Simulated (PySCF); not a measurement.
# InH2Cl (SMILES [H][In]([H])[Cl]) at 6 levels

Wanted: a comparison of 6 runs (B3LYP/STO-3G, UPBE0/STO-3G, UMP2/STO-3G, BCCD(T)/STO-3G, CCSDT(Q)/STO-3G, CCSDT/STO-3G) of InH2Cl. 

The calculation is run with PySCF 2.14.0.

6 further runs of the same task are left out: 6 set aside as unsound or not needed.

### 1 The molecule

The species is InH2Cl (4 atoms), meant as a singlet with charge 0. As SMILES, `[H][In]([H])[Cl]`. The In1–H3 distance was set to 2.569 Å, away from the relaxed value. At this shape a bond of the SMILES string is far longer than usual.

Bond lengths: In1–Cl4 2.278 Å, In1–H2 1.713 Å. Angles: H2–In1–Cl4 120.3°.

### 2 The energy at B3LYP/STO-3G (run 1)

The input, calc.py:

```python
from pyscf import gto, dft

mol = gto.M(
    atom=[
    ('In', (0.482872, -0.632496, 0.009380)),
    ('H', (2.195672, -0.648966, 0.021120)),
    ('H', (-0.755080, 1.618480, -0.019870)),
    ('Cl', (-0.685478, -2.588066, 0.018620)),
],
    basis='sto-3g',
    verbose=3,
    max_memory=1860,
    spin=0,
)

mf = dft.RKS(mol)
mf.xc = 'b3lyp'
mf.grids.level = 5
mf.conv_tol = 1e-10
mf.kernel()
if not mf.converged:
    mf = mf.newton().run(mf.mo_coeff, mf.mo_occ)

e_tot = mf.e_tot
print('Final energy', e_tot)
```

The run is started by

```
$ OMP_NUM_THREADS=1 python calc.py
```

The program printed:

```text
converged SCF energy = -6141.1873390839
Final energy -6141.187339083901
```

It took 5.4 s on 1 thread of Intel Xeon Platinum 8375C at 2.90GHz (Ice Lake), shared host; peak memory 0.27 GiB.

### 3 The energy at UPBE0/STO-3G (run 2)

The input, calc.py:

```python
from pyscf import gto, dft

molecule = gto.Mole()
molecule.atom = [
    ('In', (0.482872, -0.632496, 0.009380)),
    ('H', (2.195672, -0.648966, 0.021120)),
    ('H', (-0.755080, 1.618480, -0.019870)),
    ('Cl', (-0.685478, -2.588066, 0.018620)),
]
molecule.verbose = 4
molecule.max_memory = 1860
molecule.charge = 0
molecule.basis = 'sto-3g'
molecule.build()

mf = dft.UKS(molecule, xc='pbe0')
mf.grids.level = 5
mf.conv_tol = 1e-10
mf.kernel()
if not mf.converged:
    mf = mf.newton().run(mf.mo_coeff, mf.mo_occ)
for _ in range(3):
    mo, _, stable, _ = mf.stability(return_status=True)
    if stable:
        break
    mf.kernel(mf.make_rdm1(mo, mf.mo_occ))

etot = mf.e_tot
print('E = %.10f Eh' % etot)
```

The run is started by

```
$ OMP_NUM_THREADS=1 python calc.py
```

The program printed:

```text
PySCF version 2.14.0

[... 105 lines left out ...]
converged SCF energy = -6140.78129321586  <S^2> = 1.1937118e-12  2S+1 = 1
[... 2 lines left out ...]
E = -6140.7812932159 Eh
```

It took 20 s on 1 thread of Intel Xeon Platinum 8375C at 2.90GHz (Ice Lake), shared host; peak memory 0.37 GiB.

Runs 3 to 4 aren't shown in full; the table further down has their settings and results.

### 4 A single-point energy at CCSDT(Q)/STO-3G (run 5)

The input, input.py:

```python
from pyscf import gto, cc

mol = gto.M(
    atom='In 0.482872 -0.632496 0.009380; H 2.195672 -0.648966 0.021120; H -0.755080 1.618480 -0.019870; Cl -0.685478 -2.588066 0.018620',
    basis='sto-3g',
    verbose=3,
    spin=0,
    max_memory=1860,
)

hf = mol.RHF()
hf.conv_tol = 1e-10
hf.kernel()
if not hf.converged:
    hf = hf.newton().run(hf.mo_coeff, hf.mo_occ)

mycc = cc.CCSDT(hf, frozen=23)
mycc.kernel()
e_bracket, e_q = mycc.ccsdt_q()
energy = mycc.e_tot + e_q
print('E(%s) = %.9f' % ('CCSDT(Q)', energy))
```

The run is started by

```
$ OMP_NUM_THREADS=1 python input.py
```

The program printed:

```text
converged SCF energy = -6138.55745218605
_make_eris_incore_RCCSDT

WARN: A large `blksize` is being used, which may cause large memory consumption
      for storing contraction intermediates. If memory is sufficient, consider using
      `pyscf.cc.rccsdt_highm.RCCSDT` instead.

RCCSDT converged
E(RCCSDT) = -6138.641516471058   E_corr = -0.08406428500306688
E_corr(same-spin) = -0.00267137163087594
E_corr(oppo-spin) = -0.0813929133721909
_make_eris_incore_RCCSDT
E(CCSDT(Q)) = -6138.641580799
```

Wall time 5.7 s (1 thread of Intel Xeon Platinum 8375C at 2.90GHz (Ice Lake), shared host); peak memory 0.12 GiB.

### 5 The energy at CCSDT/STO-3G (run 6)

The input, calc.py:

```python
from pyscf import gto, scf, cc

system = gto.Mole()
system.atom = 'In 0.482872 -0.632496 0.009380; H 2.195672 -0.648966 0.021120; H -0.755080 1.618480 -0.019870; Cl -0.685478 -2.588066 0.018620'
system.max_memory = 1860
system.basis = 'sto-3g'
system.verbose = 3
system.build()

hf = scf.RHF(system)
hf.conv_tol = 1e-10
hf.kernel()
if not hf.converged:
    hf = hf.newton().run(hf.mo_coeff, hf.mo_occ)

mycc = cc.CCSDT(hf, frozen=23)
mycc.kernel()
e_tot = mycc.e_tot
print('E(%s) = %.9f' % ('CCSDT', e_tot))
```

The run is started by

```
$ OMP_NUM_THREADS=1 python calc.py
```

The program printed:

```text
converged SCF energy = -6138.55745218605
_make_eris_incore_RCCSDT

WARN: A large `blksize` is being used, which may cause large memory consumption
      for storing contraction intermediates. If memory is sufficient, consider using
      `pyscf.cc.rccsdt_highm.RCCSDT` instead.

RCCSDT converged
E(RCCSDT) = -6138.641516471058   E_corr = -0.08406428500306688
E_corr(same-spin) = -0.00267137163087594
E_corr(oppo-spin) = -0.0813929133721909
E(CCSDT) = -6138.641516471
```

Run time: 1.8 s. Hardware: 1 thread of Intel Xeon Platinum 8375C at 2.90GHz (Ice Lake), shared host; peak memory 0.11 GiB.

### 6 Overview of the runs

| run | level | follow instability | integration grid | energy (Eh) | dipole moment (D) of the reference | HOMO energy (eV) | LUMO energy (eV) | wall time |
| --- | --- | --- | --- | --- | --- | --- | --- | --- |
| 1 | B3LYP/STO-3G | – | 5 | -6141.187339 | 1.93 | -4.28 | 0.97 | 5.4 s |
| 2 | UPBE0/STO-3G | yes | 5 | -6140.781293 | 2.07 | -4.45 | 1.27 | 20 s |
| 3 | UMP2/STO-3G | yes | – | -6138.602582 | 2.92 | -5.90 | 4.77 | 1.5 s |
| 4 | BCCD(T)/STO-3G | – | – | -6138.640944 | – | – | – | 1.2 s |
| 5 | CCSDT(Q)/STO-3G | – | – | -6138.641581 | 2.41 | -6.73 | 4.97 | 5.7 s |
| 6 | CCSDT/STO-3G | – | – | -6138.641516 | 2.41 | -6.73 | 4.97 | 1.8 s |

### 7 What came out

```
                                           quantity           value
                                run 6: total energy  -6138.64152 Eh
        run 6: dipole moment (Hartree–Fock density)          2.41 D
         run 6: HOMO energy (Hartree–Fock orbitals)        -6.73 eV
         run 6: LUMO energy (Hartree–Fock orbitals)         4.97 eV
       run 6: HOMO–LUMO gap (Hartree–Fock orbitals)        11.70 eV
run 6: correlation energy (23 core orbitals frozen)       -84.1 mEh
                               run 6: T1 diagnostic           0.012
```

In words: Totals of different functionals can't be ranked against each other. In runs 1, 2, 3, 4, 5, 6 the basis is minimal, so the values are rough. In runs 1, 2, 3, 4, 5, 6 relativity is left out where basis or elements ask for it. Spin contamination of the reference: run 3 ⟨S²⟩ = 0.59. All runs together took 36 s, the longest 20 s.
